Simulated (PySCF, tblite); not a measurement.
**C4H11F3GeSi: geometry, infrared bands and NMR shifts**

Aim: predict the infrared bands and NMR shifts of C4H11F3GeSi (`[CH3][GeH]([CH3])[SiH2]CC(F)(F)F`).

Computed with tblite 0.8.0 and PySCF 2.14.0, with density-fitted response routines of our own, on a single molecule in the gas phase. Atoms count from 0, in the outputs and in this text.

## (1) Starting geometry

20 atoms, charge 0, multiplicity 1; geometry from: force field or distance geometry start.

Bonds of the start (Å): C0–Ge1 1.97, Ge1–C2 1.98, Ge1–Si3 2.30, Si3–C4 1.84, C4–C5 1.52, C5–F6 1.39, C5–F7 1.36, C5–F8 1.39, C0–H9 1.10, C0–H10 1.11, C0–H11 1.10, Ge1–H12 1.51, C2–H13 1.10, C2–H14 1.09, C2–H15 1.14, Si3–H16 1.48, Si3–H17 1.49, C4–H18 1.13, C4–H19 1.10.

## (2) Relaxing the molecule with GFN2-xTB

Job settings and geometry (Å):

```
{"job": {"kind": "relax", "xc": "GFN2-xTB", "basis": "xTB"}, "charge": 0, "multiplicity": 1}
C      2.172100     1.513800    -0.503100
Ge     1.089400    -0.125400    -0.591600
C      2.353100    -1.551100    -0.045000
Si    -0.623800     0.096600     0.925200
C     -2.248400    -0.544500     0.340800
C     -2.821400     0.276100    -0.807400
F     -2.970200     1.561800    -0.309700
F     -2.113700     0.201700    -1.964700
F     -4.121800    -0.172600    -1.021100
H      2.915100     1.331600     0.293100
H      1.526200     2.389200    -0.277300
H      2.721700     1.656500    -1.444500
H      0.636600    -0.426200    -2.000200
H      3.326800    -1.242800    -0.452000
H      2.004000    -2.522000    -0.387000
H      2.416100    -1.461400     1.086500
H     -0.797300     1.547700     1.183100
H     -0.241000    -0.500300     2.239100
H     -2.975700    -0.389600     1.187500
H     -2.252900    -1.628300     0.135600
```

On the command line:

```
OMP_NUM_THREADS=1 python probes_run.py task.json out
```

One launch serves the whole session: the jobs run in the order shown.

Output:

```text
step      E/eV     max force
  0    -871.14536    1.869
  1    -871.42114    1.248
  2    -871.57240    0.721
  3    -871.61621    0.509
  4    -871.64831    0.398
  5    -871.66301    0.399
  6    -871.68624    0.505
  7    -871.70411    0.362
  8    -871.71939    0.235
  9    -871.72898    0.193
 10    -871.73524    0.249
 11    -871.73961    0.170
 12    -871.74279    0.147
 13    -871.74508    0.127
 14    -871.74678    0.142
 15    -871.74819    0.120
 16    -871.74975    0.161
 17    -871.75180    0.156
 18    -871.75445    0.209
 19    -871.75733    0.198
 20    -871.75992    0.152
 21    -871.76241    0.210
 22    -871.76521    0.189
 23    -871.76791    0.169
 24    -871.76996    0.106
 25    -871.77133    0.093
 26    -871.77235    0.099
 27    -871.77348    0.102
 28    -871.77488    0.130
 29    -871.77637    0.120
 30    -871.77764    0.110
 31    -871.77856    0.082
 32    -871.77924    0.079
 33    -871.77998    0.091
 34    -871.78106    0.085
 35    -871.78247    0.109
 36    -871.78391    0.085
 37    -871.78509    0.111
 38    -871.78605    0.123
 39    -871.78697    0.102
 40    -871.78785    0.068
 41    -871.78854    0.062
 42    -871.78912    0.068
 43    -871.78982    0.073
 44    -871.79083    0.083
 45    -871.79212    0.084
 46    -871.79324    0.068
 47    -871.79390    0.053
 48    -871.79425    0.051
 49    -871.79452    0.037
 50    -871.79477    0.027
 51    -871.79493    0.039
 52    -871.79518    0.051
 53    -871.79553    0.048
 54    -871.79606    0.050
 55    -871.79671    0.059
 56    -871.79742    0.057
 57    -871.79806    0.060
 58    -871.79858    0.054
 59    -871.79901    0.050
 60    -871.79948    0.051
 61    -871.80016    0.082
 62    -871.80112    0.096
 63    -871.80205    0.080
 64    -871.80255    0.082
 65    -871.80350    0.062
 66    -871.80409    0.051
 67    -871.80469    0.057
 68    -871.80535    0.056
 69    -871.80594    0.048
 70    -871.80639    0.040
 71    -871.80669    0.043
 72    -871.80688    0.042
 73    -871.80699    0.030
 74    -871.80712    0.024
 75    -871.80721    0.019
 76    -871.80728    0.021
 77    -871.80738    0.019
 78    -871.80749    0.018
 79    -871.80761    0.025
 80    -871.80775    0.031
 81    -871.80788    0.034
 82    -871.80801    0.031
 83    -871.80814    0.029
 84    -871.80826    0.023
 85    -871.80835    0.018
 86    -871.80841    0.022
 87    -871.80847    0.020
 88    -871.80855    0.019
 89    -871.80867    0.019
 90    -871.80876    0.022
 91    -871.80887    0.026
 92    -871.80897    0.024
 93    -871.80908    0.025
 94    -871.80918    0.022
 95    -871.80928    0.024
 96    -871.80938    0.025
 97    -871.80949    0.022
 98    -871.80964    0.028
 99    -871.80983    0.038
100    -871.81008    0.051
101    -871.81041    0.054
102    -871.81082    0.059
103    -871.81129    0.067
104    -871.81173    0.049
105    -871.81211    0.050
106    -871.81252    0.048
107    -871.81316    0.086
108    -871.81438    0.138
109    -871.81642    0.180
110    -871.81859    0.173
111    -871.81624    0.310
112    -871.82160    0.086
113    -871.82231    0.071
114    -871.82302    0.069
115    -871.82374    0.081
116    -871.82489    0.074
117    -871.82664    0.078
118    -871.82827    0.092
119    -871.82947    0.102
120    -871.83009    0.083
121    -871.83046    0.059
122    -871.83094    0.099
123    -871.83146    0.066
124    -871.83211    0.044
125    -871.83288    0.064
126    -871.83394    0.073
127    -871.83494    0.054
128    -871.83599    0.072
129    -871.83706    0.092
130    -871.83807    0.093
131    -871.83901    0.082
132    -871.83982    0.054
133    -871.84047    0.067
134    -871.84108    0.044
135    -871.84174    0.058
136    -871.84257    0.065
137    -871.84341    0.058
138    -871.84410    0.055
139    -871.84451    0.040
140    -871.84483    0.044
141    -871.84513    0.040
142    -871.84542    0.034
143    -871.84571    0.040
144    -871.84596    0.029
145    -871.84615    0.031
146    -871.84631    0.027
147    -871.84649    0.027
148    -871.84670    0.032
149    -871.84692    0.039
150    -871.84718    0.038
151    -871.84752    0.037
152    -871.84803    0.057
153    -871.84875    0.071
154    -871.84967    0.068
155    -871.85067    0.069
156    -871.85162    0.070
157    -871.85242    0.055
158    -871.85314    0.052
159    -871.85388    0.061
160    -871.85437    0.185
161    -871.85570    0.084
162    -871.85717    0.069
163    -871.85867    0.084
164    -871.85940    0.079
165    -871.86011    0.075
166    -871.86084    0.065
167    -871.86151    0.071
168    -871.86213    0.064
169    -871.86257    0.084
170    -871.86294    0.059
171    -871.86316    0.053
172    -871.86353    0.034
173    -871.86384    0.061
174    -871.86418    0.060
175    -871.86447    0.047
176    -871.86483    0.033
177    -871.86517    0.033
178    -871.86548    0.051
179    -871.86576    0.062
180    -871.86606    0.052
181    -871.86647    0.037
182    -871.86685    0.031
183    -871.86719    0.037
184    -871.86776    0.041
185    -871.86822    0.052
186    -871.86863    0.078
187    -871.86893    0.083
188    -871.86953    0.032
189    -871.86996    0.030
190    -871.87052    0.037
191    -871.87087    0.047
192    -871.87127    0.034
193    -871.87162    0.032
194    -871.87180    0.039
195    -871.87203    0.049
196    -871.87230    0.041
197    -871.87269    0.038
198    -871.87304    0.036
199    -871.87348    0.040
200    -871.87394    0.037
201    -871.87428    0.031
202    -871.87453    0.034
203    -871.87476    0.039
204    -871.87501    0.048
205    -871.87497    0.082
206    -871.87532    0.054
207    -871.87549    0.035
208    -871.87564    0.022
209    -871.87589    0.037
210    -871.87603    0.039
211    -871.87631    0.035
212    -871.87648    0.029
213    -871.87663    0.027
214    -871.87676    0.023
215    -871.87690    0.026
216    -871.87702    0.022
217    -871.87713    0.027
218    -871.87724    0.024
219    -871.87737    0.030
220    -871.87752    0.027
221    -871.87768    0.025
222    -871.87784    0.024
223    -871.87799    0.023
224    -871.87816    0.025
225    -871.87834    0.027
226    -871.87852    0.033
227    -871.87868    0.035
228    -871.87884    0.028
229    -871.87898    0.024
230    -871.87909    0.020
231    -871.87918    0.021
232    -871.87926    0.022
233    -871.87934    0.018
234    -871.87938    0.012
235    -871.87941    0.011
236    -871.87944    0.013
237    -871.87948    0.016
238    -871.87951    0.014
239    -871.87953    0.009
```

Along the way: (not every step is listed)

| step | energy from step 0 (eV) | largest force (eV/Å) |
| --- | --- | --- |
| 0 | 0.0000 | 1.8686 |
| 1 | -0.2758 | 1.2479 |
| 2 | -0.4270 | 0.7206 |
| 3 | -0.4709 | 0.5093 |
| 4 | -0.5030 | 0.3983 |
| 5 | -0.5177 | 0.3986 |
| 6 | -0.5409 | 0.5055 |
| 7 | -0.5588 | 0.3618 |
| 8 | -0.5740 | 0.2353 |
| 30 | -0.6323 | 0.1104 |
| 52 | -0.6498 | 0.0514 |
| 74 | -0.6618 | 0.0243 |
| 96 | -0.6640 | 0.0252 |
| 118 | -0.6829 | 0.0918 |
| 140 | -0.6995 | 0.0444 |
| 162 | -0.7118 | 0.0685 |
| 184 | -0.7224 | 0.0411 |
| 206 | -0.7300 | 0.0538 |
| 228 | -0.7335 | 0.0282 |
| 234 | -0.7340 | 0.0124 |
| 235 | -0.7341 | 0.0114 |
| 236 | -0.7341 | 0.0129 |
| 237 | -0.7341 | 0.0156 |
| 238 | -0.7341 | 0.0141 |
| 239 | -0.7342 | 0.0092 |

Close pairs (by a distance rule), those that changed most:

```
   bond  before (Å)  after (Å)  change (Å)
 Si3–C4       1.842      1.919      +0.077
Ge1–Si3       2.299      2.355      +0.056
 C2–H15       1.137      1.087      -0.050
  C5–F8       1.392      1.345      -0.047
  C5–F6       1.387      1.347      -0.040
 C4–H18       1.127      1.087      -0.039
  C4–C5       1.523      1.488      -0.035
 C0–H10       1.111      1.085      -0.026
```

The next job starts from the end point, and lists it.

## (3) Infrared spectrum with GFN2-xTB

Job settings and geometry (Å):

```
{"job": {"kind": "ir", "xc": "GFN2-xTB", "basis": "xTB"}, "charge": 0, "multiplicity": 1}
C      1.509663     1.448355    -0.934064
Ge     1.042608    -0.414680    -0.466104
C      2.670650    -1.266660     0.276020
Si    -0.695287    -0.569275     1.115815
C     -2.413360    -0.400915     0.277443
C     -2.358076     0.721725    -0.698368
F     -1.871422     1.854406    -0.156614
F     -1.546763     0.448048    -1.745197
F     -3.546857     1.049368    -1.235159
H      1.761685     2.006334    -0.035390
H      0.690363     1.959187    -1.428225
H      2.370545     1.471574    -1.597003
H      0.721510    -1.162409    -1.746657
H      3.485009    -1.244532    -0.443539
H      2.494163    -2.304397     0.544375
H      3.003827    -0.745390     1.170027
H     -0.654939     0.491766     2.128741
H     -0.779655    -1.852353     1.823173
H     -3.192137    -0.179486     1.003479
H     -2.696673    -1.299989    -0.265485
```

Output:

```text
mode    cm-1     km/mol
  1      28.4      0.88
  2      55.2      0.45
  3      84.2      1.04
  4      89.3      0.33
  5     104.7      0.01
  6     109.5      3.60
  7     125.1      0.43
  8     139.1      1.76
  9     162.9      1.85
 10     176.0      3.12
 11     325.9     10.60
 12     332.8      3.15
 13     354.5      0.34
 14     397.4     27.07
 15     475.7      4.46
 16     481.2      4.87
 17     550.1     14.83
 18     562.8     72.47
 19     584.6    124.68
 20     587.4     60.54
 21     605.0     11.91
 22     619.8    164.06
 23     679.1     52.31
 24     742.7     56.90
 25     745.4     84.47
 26     769.0     77.64
 27     775.0    360.48
 28     816.1     53.77
 29     820.9     79.50
 30     821.7     70.38
 31     840.0     22.62
 32     954.9    246.81
 33    1023.9    329.78
 34    1162.2     74.37
 35    1190.2     89.68
 36    1234.3    233.16
 37    1331.9      1.92
 38    1338.9      2.54
 39    1441.8     10.83
 40    1461.2      0.24
 41    1465.2      0.47
 42    1473.8      0.61
 43    1475.6      0.54
 44    1881.7    442.18
 45    2226.7    383.11
 46    2230.3    211.81
 47    3009.1      9.47
 48    3013.4     44.41
 49    3014.0     17.43
 50    3018.1     44.61
 51    3019.4     12.08
 52    3021.9      8.40
 53    3024.2     18.84
 54    3045.3     15.72
```

The strongest bands and the atoms that carry them (share of the mass-weighted mode):

| cm⁻¹ | km/mol | atoms |
| --- | --- | --- |
| 620 | 164.1 | H12 52 %, H17 18 % |
| 775 | 360.5 | H17 24 %, H16 22 %, C4 10 %, H19 10 % |
| 955 | 246.8 | C5 40 %, H19 18 %, H18 16 %, F7 13 % |
| 1024 | 329.8 | C5 65 %, F8 21 % |
| 1234 | 233.2 | C4 37 %, C5 31 %, H19 15 %, H18 14 % |
| 1882 | 442.2 | H12 99 % |
| 2227 | 383.1 | H17 84 %, H16 12 % |
| 2230 | 211.8 | H16 85 %, H17 13 % |

## (4) Shielding tensors: PBE0/pcSseg-1

Same as in step 3 but for these lines:

```diff
@@ -1,2 +1,2 @@
-{"job": {"kind": "ir", "xc": "GFN2-xTB", "basis": "xTB"}, "charge": 0, "multiplicity": 1}
+{"job": {"kind": "nmr", "xc": "PBE0", "basis": "pcSseg-1"}, "charge": 0, "multiplicity": 1}
 C      1.509663     1.448355    -0.934064
```

With the program's defaults for keys left out, this is: GIAO PBE0/pcSseg-1 NMR shielding, non-relativistic, gas phase.

Output:

```text
coarse grid: 77640 points
cycle   1  E = -2823.7769863050  dE =  1.971e-01  |g| = 1.258e+00  |ddm| = 3.961e+00
cycle   2  E = -2823.6235054331  dE =  1.535e-01  |g| = 1.580e+00  |ddm| = 1.407e+00
cycle   3  E = -2823.9757253893  dE = -3.522e-01  |g| = 1.413e-01  |ddm| = 8.753e-01
cycle   4  E = -2823.9783620017  dE = -2.637e-03  |g| = 6.222e-02  |ddm| = 1.115e-01
cycle   5  E = -2823.9789490769  dE = -5.871e-04  |g| = 7.313e-03  |ddm| = 4.250e-02
cycle   6  E = -2823.9789622407  dE = -1.316e-05  |g| = 1.795e-03  |ddm| = 1.087e-02
cycle   7  E = -2823.9789630857  dE = -8.451e-07  |g| = 5.161e-04  |ddm| = 2.578e-03
final grid: 163704 points
cycle   8  E = -2823.9789114738  dE = -9.803e-08  |g| = 5.887e-04  |ddm| = 2.800e-03
cycle   9  E = -2823.9789114354  dE =  3.835e-08  |g| = 7.281e-04  |ddm| = 1.023e-03
cycle  10  E = -2823.9789115489  dE = -1.135e-07  |g| = 5.342e-05  |ddm| = 5.572e-04
cycle  11  E = -2823.9789115494  dE = -4.720e-10  |g| = 1.120e-05  |ddm| = 4.220e-05
converged SCF energy = -2823.9789115494

GIAO shielding tensors (ppm)
atom      isotropic    diamagn.    paramagn.     s11        s22        s33       span
  0 C      188.914     252.351     -63.436    182.304    190.245    194.194     11.890
  1 Ge    1486.931    2760.125   -1273.194   1410.671   1504.183   1545.940    135.270
  2 C      190.110     250.431     -60.320    183.066    191.427    195.838     12.772
  3 Si     418.466     882.017    -463.551    387.755    418.710    448.934     61.179
  4 C      167.317     256.920     -89.603    151.254    159.051    191.646     40.392
  5 C       48.914     241.727    -192.814     37.688     49.429     59.624     21.936
  6 F      243.667     478.694    -235.027    149.882    250.761    330.360    180.478
  7 F      239.484     480.273    -240.789    148.595    241.879    327.978    179.383
  8 F      238.575     467.897    -229.322    146.267    232.451    337.007    190.740
  9 H       31.420      31.942      -0.522     27.002     28.157     39.101     12.100
 10 H       30.958      32.393      -1.435     24.246     30.234     38.395     14.148
 11 H       31.303      30.212       1.091     25.761     28.095     40.054     14.293
 12 H       27.498      32.252      -4.754     20.530     23.689     38.275     17.744
 13 H       31.363      29.274       2.089     25.791     28.243     40.055     14.264
 14 H       31.534      30.330       1.205     25.735     28.670     40.199     14.464
 15 H       31.571      30.746       0.825     26.408     28.993     39.310     12.902
 16 H       27.639      30.242      -2.602     23.908     25.844     33.167      9.259
 17 H       27.846      29.934      -2.088     23.394     26.180     33.964     10.570
 18 H       29.750      28.658       1.092     24.899     27.901     36.450     11.552
 19 H       30.113      30.484      -0.371     26.108     27.984     36.246     10.137
```

Wall time 1.8 min (1 thread of Arm Neoverse N1, shared host); peak memory 1.1 GiB.

Shifts follow as δ = σ(reference) − σ, with reference shieldings (ppm) from runs at the same level and on the same kind of geometry: 1H TMS 31.72, 13C TMS 186.9, 29Si TMS 349.2, 19F CFCl3 170.9, 73Ge GeMe4 1331. The references are single molecules in the gas phase, so shifts against H2O, NH3, PH3, H3PO4 or CFCl3 are not on the usual liquid scales and can be off by tens of ppm. Atoms listed in one row are averaged.

| atoms | environment | σ (ppm) | δ (ppm) |
| --- | --- | --- | --- |
| C5 | CF3 carbon | 48.9 | 138.0 |
| C4 | sp3 CH2 bonded to Si | 167.3 | 19.6 |
| C0, C2 | methyl carbon bonded to Ge | 189.5 | -2.6 |
| H12 | hydrogen on a germanium bonded to 2 C, Si | 27.50 | 4.22 |
| H16, H17 | hydrogen on a silicon bonded to C, Ge | 27.74 | 3.97 |
| H18, H19 | hydrogen on an sp3 CH2 bonded to Si | 29.93 | 1.79 |
| H9, H10, H11, H13, H14, H15 | hydrogen on a methyl carbon bonded to Ge | 31.36 | 0.36 |
| Ge1 | germanium bonded to 2 C, Si, H | 1487 | -156 |
| Si3 | silicon bonded to C, Ge, 2 H | 418.5 | -69.3 |
| F6, F7, F8 | fluorine of a CF3 group | 240.6 | -69.6 |

The run also stored atomic charges by several schemes (e):

```csv
atoms,Mulliken,IAO,Hirshfeld,ESP fit
"C0, C2",-0.52,-0.67,-0.21,-0.62
Ge1,0.05,0.53,0.28,0.59
Si3,0.54,0.46,0.23,0.18
C4,-0.56,-0.58,-0.18,-0.54
C5,0.75,0.80,0.26,0.62
"F6, F7, F8",-0.27,-0.29,-0.09,-0.21
```

Mayer bond orders: C0–Ge1 1.01, Ge1–C2 1.01, Ge1–Si3 0.91, Si3–C4 0.85, C4–C5 1.06, C5–F6 0.97, C5–F7 0.95, C5–F8 1.01.

## (5) Outcome

```
                                                                 quantity                       value
                                strongest single infrared mode (GFN2-xTB)       1882 cm⁻¹, 442 km/mol
                                             zero-point energy (GFN2-xTB)               85.8 kcal/mol
  13C shifts against TMS (PBE0/pcSseg-1, means over atoms taken as alike)       138.0, 19.6, -2.6 ppm
   1H shifts against TMS (PBE0/pcSseg-1, means over atoms taken as alike)  4.22, 3.97, 1.79, 0.36 ppm
                                73Ge shifts against GeMe4 (PBE0/pcSseg-1)                    -156 ppm
                                  29Si shifts against TMS (PBE0/pcSseg-1)                   -69.3 ppm
19F shifts against CFCl3 (PBE0/pcSseg-1, means over atoms taken as alike)                   -69.6 ppm
```

Relaxing lowered the energy by 0.734 eV in 239 steps; the close pair that moved most is Si3–C4, from 1.842 to 1.919 Å. All 54 modes are real, so the xTB geometry is a minimum. The strongest single mode, at 1882 cm⁻¹, moves mainly H12. Unscaled tight-binding wavenumbers are off by several per cent, some by more. Its intensities can rank the bands wrongly. At PBE0/pcSseg-1: The widest tensor belongs to F6, F7, F8: span 184 ppm, with a paramagnetic part of -235 ppm. Spin-orbit coupling is left out, which matters for shieldings and couplings at and beside the heavy atoms.
